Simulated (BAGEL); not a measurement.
**C2H2F2O (SMILES FC1OC1F) at HF/3-21G (density fitting with qzvpp-jkfit)**

Aim: the electronic atomisation energy of C2H2F2O at HF/3-21G (density fitting with qzvpp-jkfit), from 5 runs. 

Program for the calculation: BAGEL 1.2.2.

19 further runs of the same task are left out: 1 that didn't finish, 18 set aside as unsound or not needed.

## 1. The molecule

C2H2F2O has 7 atoms, charge 0, and is taken as a singlet. As SMILES, `FC1OC1F`. The coordinates come from a PBE0-D4/def2-TZVP relaxation.

Bond lengths: F1–C2 1.341 Å, C2–O3 1.396 Å, C2–C4 1.451 Å, O3–C4 1.396 Å, C4–F5 1.341 Å, C2–H6 1.086 Å, C4–H7 1.086 Å. Some angles: F1–C2–O3 115.6°, F1–C2–C4 118.3°, O3–C2–C4 58.7°, C2–O3–C4 62.7°, C2–C4–O3 58.7°, C2–C4–F5 118.3°, O3–C4–F5 115.6°, F1–C2–H6 111.5°, O3–C2–H6 117.0°, C4–C2–H6 125.3°.

## 2. The energy at HF/3-21G (density fitting with qzvpp-jkfit)

The input, input.json:

```json
{ "bagel": [

{
  "title": "molecule",
  "basis": "3-21g",
  "df_basis": "qzvpp-jkfit",
  "angstrom": true,
  "geometry": [
    { "atom": "F", "xyz": [   -1.664000,    0.243600,    0.558700 ] },
    { "atom": "C", "xyz": [   -0.421700,   -0.262000,    0.552400 ] },
    { "atom": "O", "xyz": [   -0.074300,   -0.991300,   -0.585800 ] },
    { "atom": "C", "xyz": [    0.527200,    0.256600,   -0.415700 ] },
    { "atom": "F", "xyz": [    0.116200,    1.216500,   -1.257500 ] },
    { "atom": "H", "xyz": [   -0.164000,   -0.696100,    1.514300 ] },
    { "atom": "H", "xyz": [    1.606300,    0.271400,   -0.291800 ] }
  ]
},
{ "title": "hf" },
{ "title": "print", "file": "orbitals.molden", "orbitals": true }

]}
```

The run is started by

```bash
BAGEL_NUM_THREADS=1 BAGEL input.json > input.out
```

What it wrote:

```text
* using 1 threads per process

  ===============================================================
  ===============================================================

  *** Geometry ***

  { "atom" : "F", "xyz" : [     -3.144504,      0.460337,      1.055790 ] },
  { "atom" : "C", "xyz" : [     -0.796898,     -0.495108,      1.043885 ] },
  { "atom" : "O", "xyz" : [     -0.140407,     -1.873286,     -1.107002 ] },
  { "atom" : "C", "xyz" : [      0.996264,      0.484904,     -0.785559 ] },
  { "atom" : "F", "xyz" : [      0.219586,      2.298852,     -2.376331 ] },
  { "atom" : "H", "xyz" : [     -0.309915,     -1.315438,      2.861612 ] },
  { "atom" : "H", "xyz" : [      3.035467,      0.512872,     -0.551422 ] },

  Number of auxiliary basis functions:      417

  Since a DF basis is specified, we compute 2- and 3-index integrals:
    o Being stored without compression. Storage requirement is 0.008 GB

  Number of basis functions:       49
  Number of electrons      :       40

    * METHOD: MOLECULE                             0.10

  *** RHF ***

  === Nuclear Repulsion ===
   185.0079652992

      * DIIS with orbital gradients will be used.

  === RHF iteration (3-21g) ===
      0       -348.46035003          0.03056574           0.02
      1       -348.58097512          0.01945538           0.02
      2       -348.63674669          0.00193384           0.02
      3       -348.63815665          0.00059969           0.02
      4       -348.63825940          0.00023673           0.02
      5       -348.63828553          0.00003870           0.02
      6       -348.63828642          0.00000627           0.02
      7       -348.63828644          0.00000096           0.02
      8       -348.63828644          0.00000024           0.02
      9       -348.63828644          0.00000006           0.02
     10       -348.63828644          0.00000002           0.02
     11       -348.63828644          0.00000001           0.02
    * SCF iteration converged.

    * Permanent dipole moment:
           (   -1.009286,    -0.003757,    -0.991327) a.u.

    * METHOD: HF                                   0.32

    * METHOD: PRINT                                0.00

  ===============================================================
```

It took 0.58 s on 1 thread of Arm Neoverse V2, shared host.

## 3. The C atom

The input, hf.json:

```json
{ "bagel" : [

{
  "title" : "molecule",
  "basis" : "3-21g",
  "df_basis" : "qzvpp-jkfit",
  "angstrom" : "true",
  "geometry" : [
    { "atom" : "C", "xyz" : [    0.000000,    0.000000,    0.000000 ] }
  ]
},
{
  "title" : "uhf",
  "nopen" : 2
},
{
  "title" : "print",
  "file" : "orbitals.molden",
  "orbitals" : "true"
}

]}
```

The run is started by

```bash
BAGEL_NUM_THREADS=1 BAGEL hf.json > hf.out
```

What it wrote:

```text
* using 1 threads per process

  ===============================================================
  ===============================================================

  *** Geometry ***

  { "atom" : "C", "xyz" : [      0.000000,      0.000000,      0.000000 ] },

  Number of auxiliary basis functions:       75

  Since a DF basis is specified, we compute 2- and 3-index integrals:
    o Being stored without compression. Storage requirement is 0.000 GB

  Number of basis functions:        9
  Number of electrons      :        6

    * METHOD: MOLECULE                             0.01

  *** Open-shell HF ***

  === Nuclear Repulsion ===
     0.0000000000

      * DIIS with orbital gradients will be used.

  === UHF iteration (3-21g) ===
      0        -37.46717714          0.03032825           0.00
      1        -37.47958348          0.00946890           0.00
      2        -37.48086500          0.00334463           0.00
      3        -37.48107915          0.00007418           0.00
      4        -37.48108020          0.00001671           0.00
      5        -37.48108026          0.00000119           0.00
      6        -37.48108026          0.00000001           0.00
      7        -37.48108026          0.00000002           0.00
      8        -37.48108026          0.00000000           0.00
    * SCF iteration converged.

    * S^2 (UHF) is 2.0010

    * Permanent dipole moment:
           (   -0.000000,    -0.000000,     0.000000) a.u.

    * METHOD: UHF                                  0.02

    * METHOD: PRINT                                0.00

  ===============================================================
```

It took 0.2 s on 1 thread of Arm Neoverse V2, shared host.

## 4. The F atom

The input, job.json:

```json
{ "bagel" : [

{
  "title" : "molecule",
  "basis" : "3-21g",
  "df_basis" : "qzvpp-jkfit",
  "angstrom" : true,
  "geometry" : [
    { "atom" : "F", "xyz" : [    0.000000,    0.000000,    0.000000 ] }
  ]
},
{
  "title" : "uhf",
  "nopen" : 1
},
{
  "title" : "print",
  "file" : "orbitals.molden",
  "orbitals" : true
}

]}
```

The run is started by

```bash
BAGEL_NUM_THREADS=1 BAGEL job.json > job.out
```

What it wrote:

```text
* using 1 threads per process

  ===============================================================
  ===============================================================

  *** Geometry ***

  { "atom" : "F", "xyz" : [      0.000000,      0.000000,      0.000000 ] },

  Number of auxiliary basis functions:       77

  Since a DF basis is specified, we compute 2- and 3-index integrals:
    o Being stored without compression. Storage requirement is 0.000 GB

  Number of basis functions:        9
  Number of electrons      :        9

    * METHOD: MOLECULE                             0.01

  *** Open-shell HF ***

  === Nuclear Repulsion ===
     0.0000000000

      * DIIS with orbital gradients will be used.

  === UHF iteration (3-21g) ===
      0        -98.84150506          0.03468383           0.00
      1        -98.84464283          0.00897264           0.00
      2        -98.84490361          0.00300503           0.00
      3        -98.84493157          0.00056524           0.00
      4        -98.84493717          0.00008060           0.00
      5        -98.84493742          0.00000198           0.00
      6        -98.84493742          0.00000069           0.00
      7        -98.84493742          0.00000015           0.00
      8        -98.84493742          0.00000000           0.00
    * SCF iteration converged.

    * S^2 (UHF) is 0.7503

    * Permanent dipole moment:
           (    0.000000,     0.000000,    -0.000000) a.u.

    * METHOD: UHF                                  0.02

    * METHOD: PRINT                                0.00

  ===============================================================
```

Wall time 0.18 s (1 thread of Arm Neoverse V2, shared host).

## 5. The H atom, same level

The input, job.json:

```json
{ "bagel": [

{
  "title": "molecule",
  "basis": "3-21g",
  "df_basis": "qzvpp-jkfit",
  "angstrom": "true",
  "geometry": [
    { "atom": "H", "xyz": [       0.000000,       0.000000,       0.000000 ] }
  ]
},

{
  "title": "uhf",
  "nopen": 1
},

{
  "title": "print",
  "file": "orbitals.molden",
  "orbitals": "true"
}

]}
```

Run the same way, it converges to -0.49620 Eh (log not shown).

## 6. The O atom

The input, calc.json:

```json
{ "bagel": [

{
  "title": "molecule",
  "basis": "3-21g",
  "df_basis": "qzvpp-jkfit",
  "angstrom": true,
  "geometry": [
    { "atom": "O", "xyz": [    0.000000,    0.000000,    0.000000 ] }
  ]
},
{
  "title": "uhf",
  "nopen": 2
},
{
  "title": "print",
  "file": "orbitals.molden",
  "orbitals": true
}

]}
```

Run the same way, it converges to -74.39351 Eh (log not shown).

## 7. Summary of results

Level: HF/3-21G (density fitting with qzvpp-jkfit).

| quantity | value |
| --- | --- |
| molecule: total energy | -348.63829 Eh |
| molecule: dipole moment | 3.60 D |
| molecule: HOMO energy | -12.75 eV |
| molecule: LUMO energy | 7.28 eV |
| molecule: HOMO–LUMO gap | 20.04 eV |
| C atom: total energy | -37.48108 Eh |
| C atom: dipole moment | 0.00 D |
| C atom: ⟨S²⟩ | 2.001 |
| F atom: total energy | -98.84494 Eh |
| F atom: dipole moment | 0.00 D |
| F atom: ⟨S²⟩ | 0.750 |
| H atom: total energy | -0.49620 Eh |
| H atom: dipole moment | 0.00 D |
| H atom: ⟨S²⟩ | 0.750 |
| O atom: total energy | -74.39351 Eh |
| O atom: dipole moment | 0.00 D |
| O atom: ⟨S²⟩ | 2.001 |
| electronic atomisation energy | 16.336 eV |

Taking the molecule apart into free atoms costs 16.34 eV (1576 kJ/mol), before zero-point energy and without spin-orbit coupling. Hartree–Fock lacks the correlation of the bonding pairs, which as a rule makes this value much too low; in minimal bases other errors can mask that. The basis has no polarisation functions, which makes bonds too weak.
